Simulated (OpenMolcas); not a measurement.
**CH3Cl2Pb− (SMILES [CH3][Pb-]([Cl])[Cl]) at B3P86/def2-SV(P) (RICD fitting, core potential)**

Aim: the vertical ionisation energy of CH3Cl2Pb− at B3P86/def2-SV(P) (RICD fitting, core potential), from 2 runs. 

Program for the calculation: OpenMolcas 26.06.

## (1) The molecule

CH3Cl2Pb−: 7 atoms, total charge -1, spin state singlet. As SMILES, `[CH3][Pb-]([Cl])[Cl]`. The shape comes from GFN2-xTB, which is rough for such elements, and wasn't checked as a minimum.

Bond lengths: C1–Pb2 2.401 Å, Pb2–Cl3 2.608 Å, Pb2–Cl4 2.609 Å, C1–H5 1.091 Å, C1–H6 1.085 Å, C1–H7 1.085 Å. Angles: C1–Pb2–Cl3 96.4°, C1–Pb2–Cl4 96.3°, Cl3–Pb2–Cl4 107.3°, Pb2–C1–H5 109.8°, Pb2–C1–H6 112.2°, Pb2–C1–H7 112.6°, H5–C1–H6 107.4°, H5–C1–H7 107.3°, H6–C1–H7 107.3°.

## (2) Energy and gradient at B3P86/def2-SV(P) (RICD fitting, core potential)

The input, job.input:

```
&gateway
baslib
$CurrDir
coord
7
angstrom
C       -1.033460      -0.001700      -0.010310
Pb       1.161720       0.001720      -0.982990
Cl       2.046150      -2.096670       0.289000
Cl       2.035410       2.105320       0.288230
H       -1.782520      -0.144760      -0.789970
H       -1.261030       0.933400       0.491200
H       -1.166290      -0.797300       0.714840
basis
def2-SVP
group
NoSym
ricd
&seward
&scf
charge
-1
ksdft
HYB_GGA_XC_B3P86
prorbitals
1 1
&alaska
```

The basis set def2-SV(P) is read from a file made from the Basis Set Exchange's data (not shown).

Started as:

```console
export MOLCAS_MEM=2480
pymolcas job.input > job.log
```

What it wrote:

```text
--- Start Module: gateway ---

                                              &GATEWAY

                       available to each process: 2.5 GB of memory, 1 thread

 Basis Set     1 Label: C.DEF2-SVP
 Basis set is read from library:.
 basistype.tbl is not found

 Basis Set     2 Label: PB.DEF2-SVP
 Basis set is read from library:.
 basistype.tbl is not found

 Basis Set     3 Label: CL.DEF2-SVP
 Basis set is read from library:.
 basistype.tbl is not found

 Basis Set     4 Label: H.DEF2-SVP
 Basis set is read from library:.
 basistype.tbl is not found

++    Symmetry information:
      ---------------------

                    Character Table for C1

                             E
                    a        1  x, y, xy, Rz, z, xz, Ry, yz, Rx, I
--

++    Basis set information:
      ----------------------

      Basis set label: C.DEF2-SVP.........

[... 177 lines left out ...]
      Nuclear repulsion energy =  280.76017679
[... 67 lines left out ...]
++ Convergence information
                                   [...]      iterations: Energy and convergence statistics
[... 23 lines left out ...]
       Convergence after  16 Iterations
[... 3 lines left out ...]
 *                                             SCF/KS-DFT Program, Final results                                             *
 *                                                       Final Results                                                       *
[... 67 lines left out ...]
      Dipole Moment (debye):
[... 64 lines left out ...]
  Irreducible representation: a
 ------------------------------------------------------------------------------------------
                              X                       Y                       Z
 ------------------------------------------------------------------------------------------
  C1               -1.10144952958970E-02   -7.66531597772291E-05    5.33938485768126E-03
  PB2               7.69495895776862E-03   -6.74544730179111E-05    4.46199723233320E-03
  CL3              -6.90966552307160E-04    1.23125016525805E-03   -3.09124827646734E-03
  CL4              -6.20958162473428E-04   -1.14318780055100E-03   -3.07302693697586E-03
  H5                7.32709203014403E-03    2.01062172624678E-03    1.18556863833983E-02
  H6               -5.59422811790888E-04   -1.48277280717988E-02   -5.90652673397596E-03
  H7               -2.13620816543436E-03    1.28731516134870E-02   -9.58626652596983E-03
 ------------------------------------------------------------------------------------------

--- Stop Module: alaska /rc=_RC_ALL_IS_WELL_ ---
--- Module alaska spent 1 second ---

.##################.
.# Happy landing! #.
.##################.

    Timing: Wall=7.02 User=5.96 System=0.65
```

It took 7.5 s on 1 thread of Intel Xeon 6975P-C (Granite Rapids), shared host; peak memory 0.093 GiB.

## (3) Doublet neutral CH3Cl2Pb

The input, job.input:

```
&gateway
  baslib = $CurrDir
  coord
  7
  angstrom
  C       -1.033460      -0.001700      -0.010310
  Pb       1.161720       0.001720      -0.982990
  Cl       2.046150      -2.096670       0.289000
  Cl       2.035410       2.105320       0.288230
  H       -1.782520      -0.144760      -0.789970
  H       -1.261030       0.933400       0.491200
  H       -1.166290      -0.797300       0.714840
  basis = def2-SVP
  group = NoSym
  ricd

&seward

&scf
  uhf
  spin = 2
  ksdft = HYB_GGA_XC_B3P86
  prorbitals = 1 1

&alaska
```

The basis set def2-SV(P) is read from a file made from the Basis Set Exchange's data (not shown).

Started as:

```console
export MOLCAS_MEM=2480
pymolcas job.input > job.log
```

What it wrote:

```text
--- Start Module: gateway ---

                                              &GATEWAY

                       available to each process: 2.5 GB of memory, 1 thread

 Basis Set     1 Label: C.DEF2-SVP
 Basis set is read from library:.
 basistype.tbl is not found

 Basis Set     2 Label: PB.DEF2-SVP
 Basis set is read from library:.
 basistype.tbl is not found

 Basis Set     3 Label: CL.DEF2-SVP
 Basis set is read from library:.
 basistype.tbl is not found

 Basis Set     4 Label: H.DEF2-SVP
 Basis set is read from library:.
 basistype.tbl is not found

++    Symmetry information:
      ---------------------

                    Character Table for C1

                             E
                    a        1  x, y, xy, Rz, z, xz, Ry, yz, Rx, I
--

++    Basis set information:
      ----------------------

      Basis set label: C.DEF2-SVP.........

[... 245 lines left out ...]
++ Convergence information
[... 25 lines left out ...]
       Convergence after  17 Iterations
[... 4 lines left out ...]
 *                                                       Final Results                                                       *
[... 151 lines left out ...]
      Dipole Moment (debye):
[... 62 lines left out ...]
  Irreducible representation: a
 ------------------------------------------------------------------------------------------
                              X                       Y                       Z
 ------------------------------------------------------------------------------------------
  C1                2.10912631773379E-02    1.51664714196330E-05    1.30009878541804E-03
  PB2              -5.88776675533031E-03   -6.26715374430903E-05   -2.59602262648571E-02
  CL3               3.94676189830712E-03   -1.48196439235946E-02    9.77210271448747E-03
  CL4               3.98675755757338E-03    1.49412460377398E-02    9.75335224611129E-03
  H5               -2.21483305749892E-04    1.83514330476209E-03    1.39851684281203E-02
  H6               -1.03135996439634E-02   -1.65698381845565E-02   -2.34236135461785E-03
  H7               -1.26019329281277E-02    1.46605978317673E-02   -6.50813455468402E-03
 ------------------------------------------------------------------------------------------

--- Stop Module: alaska /rc=_RC_ALL_IS_WELL_ ---
--- Module alaska spent 2 seconds ---

.##################.
.# Happy landing! #.
.##################.

    Timing: Wall=9.74 User=8.44 System=0.79
```

It took 10 s on 1 thread of Intel Xeon 6975P-C (Granite Rapids), shared host; peak memory 0.093 GiB.

## (4) Results

Level: B3P86/def2-SV(P) (RICD fitting, core potential).

| quantity | value |
| --- | --- |
| singlet CH3Cl2Pb−: total energy | -1153.36866 Eh |
| singlet CH3Cl2Pb−: HOMO energy | -1.53 eV |
| singlet CH3Cl2Pb−: LUMO energy | 3.43 eV |
| singlet CH3Cl2Pb−: HOMO–LUMO gap | 4.97 eV |
| singlet CH3Cl2Pb−: largest force on an atom | 0.833 eV/Å |
| doublet neutral CH3Cl2Pb: total energy | -1153.23675 Eh |
| doublet neutral CH3Cl2Pb: dipole moment | 4.89 D |
| doublet neutral CH3Cl2Pb: HOMO energy (highest over α and β) | -7.66 eV |
| doublet neutral CH3Cl2Pb: LUMO energy (lowest over α and β) | -5.64 eV |
| doublet neutral CH3Cl2Pb: ⟨S²⟩ | 0.759 |
| doublet neutral CH3Cl2Pb: largest force on an atom | 1.369 eV/Å |
| vertical ionisation energy (to the doublet neutral) | 3.589 eV |

What this shows: Removing an electron at fixed nuclei costs 3.59 eV (83 kcal/mol). The largest force (singlet CH3Cl2Pb−) is 0.83 eV/Å: the shape isn't a stationary point for this species at this level. −ε(HOMO) before ionisation, 1.53 eV, is 2.05 eV below this ionisation energy.
